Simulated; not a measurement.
# Zn3Pb2: what a guessed cell relaxes into, part 2 of 2

Aim: relax a trial structure of Zn3Pb2 and see where it ends.

DFT PBE, scalar-relativistic, plane waves, PAW. The steps go on from the part before.

## Step 4: Full relaxation

The end of the coarse run is made exact in the group found at a tolerance of 0.06 Å and reduced to its primitive cell.

The input, input.yaml:

```yaml
crystal:
  lattice:
    - [5.5946348365, 0.0, 0.0]
    - [-2.7973174182, 4.8450958933, 0.0]
    - [0.0, 0.0, 6.2442157351]
  atoms:
    - { symbol: Zn, position: [0.5, 0.0, 0.0] }
    - { symbol: Zn, position: [0.0, 0.5, 0.0] }
    - { symbol: Zn, position: [0.5, 0.5, 0.0] }
    - { symbol: Pb, position: [0.0, 0.0, 0.0] }
    - { symbol: Pb, position: [0.0, 0.0, 0.5] }
basis:
  ecutwfc: 420
kpoints:
  mp_grid: { grid: [12, 12, 6] }
hamiltonian:
  xc: pbe
scf:
  occupations: { method: gaussian, width: 0.1 }
output:
  forces: true
  stress: true
  eigenvalues: true
  write_density: true
  write_potential: true
  elf: true
  volumetric_format: npy
relax:
  adjacent_minimum: "off"
  f_tol: 0.01
  max_steps: 80
  cell: { stress_tol: 0.05 }
```

The run is started by

```sh
> dft run input.yaml --threads 1 --pin off --max-ram 2560MiB --backend cpu --events-out ev --progress --plain --runs-dir out
```

Log (excerpt; [...] marks lines left out):

```text
Warning: RAYON_NUM_THREADS=1 ignored (pool sized by the plan → 1); use --threads N
[...]
Pseudopotentials: kind: paw
Pseudopotential: Zn, paw, valence charge 12, recommended cutoff 420 eV (normal), Zn.paw
Pseudopotential: Pb, paw, valence charge 14, recommended cutoff 420 eV (normal), Pb.paw
Functional definition: PBE
[...]
Crystal: 5 atoms, lattice volume = 169.259 Å³
Basis set: ecut = 420 eV, 3321 PW (Γ), exchange–correlation on 80×80×90 points (8 copies of the dense FFT grid, shifted against one another)
Bands: 39, of which v1, the nominal top of the filled ones, is band 32 counted from 1 (31 counted from 0)
Symmetry: 24 space group operations
Space group: P6/mmm (ITA 191), of the structure as read, at distance tolerance 5.5e-5 Å
k-points: 76 of 864
[...]
SCF iter   1: F=—  HF=-33767.205003 eV  |F-HF|=—  |Δ(HF+E_count)|=         —  Δρ=2.15e-3  dr2=2.20e-2  ethr=1.77e-3  ⟨swp⟩=9.2  Hψ=15044  notcnv=0
[...]
  P = ⅓ Tr σ = -0.0024 GPa (-0.024 kbar)
--- Band table (eV; the first three rows and the last of 76) ---
[...]
--- Relaxed structure (3 steps of the walk, 3 accepted, 1 SCFs on fresh bases) ---
  F+E_penalty+E_count = -33767.20678494 eV   max|allowed force component| = 2.609e-29 eV/Å   (the final SCF, on the basis selected at the relaxed cell)
  cell:  # Å, volume = 171.9620 Å³
    - [5.603845960092871, -2.8915047166234254e-11, -1.4933724610422383e-33]
    - [-2.801922980021394, 4.853072960349681, -9.676930551534785e-35]
    - [-2.753785146119015e-33, -1.0870204524154007e-33, 6.323091340923822]
  atoms:
    - { symbol: Zn, position: [0.49999999999999994, -4.0389678347315804e-28, 2.0176739968660604e-35] }
    - { symbol: Zn, position: [-2.7755575615628914e-17, 0.49999999999999994, -2.994382428470015e-35] }
    - { symbol: Zn, position: [0.4999999999999999, 0.4999999999999999, 1.5421712077957057e-36] }
    - { symbol: Pb, position: [-3.2837142293104354e-36, 2.2359425232480516e-36, 3.469885217540359e-36] }
    - { symbol: Pb, position: [-3.433181478916948e-37, -4.389072360490336e-36, 0.49999999999999994] }
```

Wall time 70 s (1 thread of INTEL XEON PLATINUM 8581C at 2.10GHz (Emerald Rapids), shared host); peak memory 0.74 GiB.

Step by step:

| step | energy from step 1 (eV/cell) | largest force component (eV/Å) | pressure (GPa) | volume (Å³) |
| --- | --- | --- | --- | --- |
| 1 | 0.0000 | 0.0000 | 0.34 | 169.26 |
| 2 | -0.0040 | 0.0000 | 0.10 | 171.11 |
| 3 | -0.0046 | 0.0000 | 0.00 | 171.96 |
| 4 | -0.0052 | 0.0000 | 0.00 | 171.96 |

Step 1 is the start. Step 4 repeats the geometry before it on a plane-wave basis chosen anew for that cell, so its energy need not be comparable with the rows above.

|  | before | after | change |
| --- | --- | --- | --- |
| a (Å) | 5.595 | 5.604 | +0.2 % |
| b (Å) | 5.595 | 5.604 | +0.2 % |
| c (Å) | 6.244 | 6.323 | +1.3 % |
| volume (Å³/atom) | 33.85 | 34.39 | +1.6 % |
| shortest distance (Å) | 2.797 | 2.802 | +0.2 % |
| space group (0.01 Å) | P6/mmm | P6/mmm | same |

The run keeps the 24 symmetry operations of the start, so it could not have lowered the symmetry.

Density in a lattice plane of the grid's cell (edges 5.60 and 5.60 Å, at 0.000 of the third edge), which holds Zn and Pb.

Ten even steps from ' ' (0.17 e/Å³) to '@' (41.34 e/Å³):
```
....                ..====..                ....
                      ..                      ..
                                                
                                                
                                                
                                                
                                                
  ..                      ..                    
==++::                ..====..                ..
@@++..              ..++@@++..              ..++
==..                ..====..                ::++
                      ..                      ..
                                                
                                                
                                                
                                                
                                                
  ..                      ..                    
......                ..====..                ..
::::..              ..**@@**..              ..::
```
Columns run along the first of these edges and rows up along the second, over one cell in 24 and 20 even steps from the bottom left corner. Atoms in the plane (fractional): Zn at (0.50, 0.00), Zn at (0.00, 0.50), Zn at (0.50, 0.50), Pb at (1.00, 0.00).

ELF in the same plane.

Ten even steps from '0' (0.00) to '9' (0.45):
```
015877654200002456788410
368777654200134567788532
887777654433455777788777
777778765545577777778888
666667877777776666777777
554556799987555455677776
433445799865433445677654
101245798543101245687543
000245785420000145775420
000346764300000346764300
002457754100002458754200
134578654210134589754210
445677654433456899754433
567777655455578999765545
677777766667777777876666
788887777777554556787777
877788777755433445677778
323588776543100245677786
001488765420000245677851
002687654300000345678620
```
Columns run along the first of these edges and rows up along the second, over one cell in 24 and 20 even steps from the bottom left corner. Atoms in the plane (fractional): Zn at (0.50, 0.00), Zn at (0.00, 0.50), Zn at (0.50, 0.50), Pb at (1.00, 0.00).

Both are smooth fields of the valence electrons: close to the nuclei they are not physical.

Maxima of ELF outside the ion cores: 0.45 between the atoms, 1.5 Å from Zn.

## Step 5: Changed: ecutrho_ratio 4, dispersion d3bjatm, preconditioner none

The input, input.yaml:

```yaml
crystal:
  lattice:
    - [5.6038459601, 0.0, 0.0]
    - [-2.80192298, 4.8530729603, 0.0]
    - [0.0, 0.0, 6.3230913409]
  atoms:
    - { symbol: Zn, position: [0.5, 0.0, 0.0] }
    - { symbol: Zn, position: [0.0, 0.5, 0.0] }
    - { symbol: Zn, position: [0.5, 0.5, 0.0] }
    - { symbol: Pb, position: [0.0, 0.0, 0.0] }
    - { symbol: Pb, position: [0.0, 0.0, 0.5] }
basis:
  ecutwfc: 420
  ecutrho_ratio: 4
kpoints:
  mp_grid: { grid: [12, 12, 6] }
hamiltonian:
  xc: pbe
  dispersion: d3bjatm
scf:
  occupations: { method: gaussian, width: 0.1 }
  mixing: { preconditioner: none }
output:
  forces: true
  eigenvalues: true
  stress: true
```

The run is started by

```sh
> dft run input.yaml --threads 1 --pin off --max-ram 2560MiB --backend cpu --events-out ev --progress --plain --runs-dir out
```

Log (excerpt; [...] marks lines left out):

```text
Warning: RAYON_NUM_THREADS=1 ignored (pool sized by the plan → 1); use --threads N
[...]
[... 4 set-up lines as earlier in the session ...]
[...]
Crystal: 5 atoms, lattice volume = 171.962 Å³
Basis set: ecut = 420 eV, 3345 PW (Γ), exchange–correlation on 80×80×90 points (8 copies of the dense FFT grid, shifted against one another)
Bands: 39, of which v1, the nominal top of the filled ones, is band 32 counted from 1 (31 counted from 0)
[... 1 set-up line as earlier in the session ...]
Space group: P6/mmm (ITA 191), of the structure as read, at distance tolerance 5.6e-5 Å
k-points: 76 of 864
[...]
SCF iter   1: F=—  HF=-33768.406873 eV  |F-HF|=—  |Δ(HF+E_count)|=         —  Δρ=2.20e-3  dr2=2.72e-2  ethr=1.77e-3  ⟨swp⟩=9.2  Hψ=15123  notcnv=0
[...]
SCF iter   8: F=-33768.402768 eV  HF=-33768.402768 eV  |F-HF|=1.24e-10  |Δ(HF+E_count)|=   1.79e-7  Δρ=1.46e-6  dr2=7.94e-9  ethr=1.56e-10  ⟨swp⟩=10.0  Hψ=13616  notcnv=0
[...]
SCF converged after 8 iterations
Free energy (F): -33768.402768 eV
[...]
E sigma→0 (E₀):  -33768.393934 eV
Entropy (-TS):   -0.017668 eV (-3.534 meV/atom)
Fermi energy:    5.391049 eV
[...]
--- Forces (eV/Å), atoms counted from 1 ---
  atom   1  Zn     0.00000000    -0.00000000     0.00000000
  atom   2  Zn    -0.00000000     0.00000000     0.00000000
  atom   3  Zn     0.00000000    -0.00000000     0.00000000
  atom   4  Pb     0.00000000     0.00000000     0.00000000
  atom   5  Pb     0.00000000     0.00000000     0.00000000
[...]
--- Stress (GPa, compression-positive) ---
       -1.187155      -0.000000       0.000000
       -0.000000      -1.187155       0.000000
        0.000000       0.000000      -0.878328
  P = ⅓ Tr σ = -1.0842 GPa (-10.842 kbar)
--- Band table (eV; the first three rows and the last of 76) ---
[...]
```

Run time: 18 s. Hardware: 1 thread of INTEL XEON PLATINUM 8581C at 2.10GHz (Emerald Rapids), shared host; peak memory 0.7 GiB.

| run | ending | energy change | pressure (GPa) | gap (eV) | force (eV/Å) | cycles | time |
| --- | --- | --- | --- | --- | --- | --- | --- |
| step 4 | converged | 0 | 0.0 | 0.00 | 0.00 | - | 70 s |
| variant | converged | -239.2 meV/atom (offset of the dispersion model) | -1.1 | 0.00 | 0.00 | 8 | 18 s |

Changing the dispersion term and mixing moves the energy by -239.2 meV/atom, and the pressure goes from 0.0 to -1.1 GPa. Mixing only sets the path, so the shift comes from the other change. The dispersion term adds attraction between atoms and pulls the pressure down.

## Step 6: Results

This closing draws on all 2 parts. Changes of volume or cell count from the first structure of part 1.

```
                              quantity                                                                       value
symmetry at the end (tolerance 0.05 Å)                                                space group P6/mmm (No. 191)
                     conventional cell  a = 5.604 Å, b = 5.604 Å, c = 6.323 Å, α = 90.00°, β = 90.00°, γ = 120.00°
                                volume                                                               34.39 Å³/atom
              energy over the elements                                                               +0.54 eV/atom
                       gap on the mesh                                                                none (metal)
```

The space group P6/mmm (No. 191) is kept, and the volume per atom grows by 61.4 % from the first guess. The formation energy is positive, so the separate elements lie lower. No finished test with a distortion of lower symmetry is shown, so the end may be a saddle point. The runs treat Pb without spin-orbit coupling.
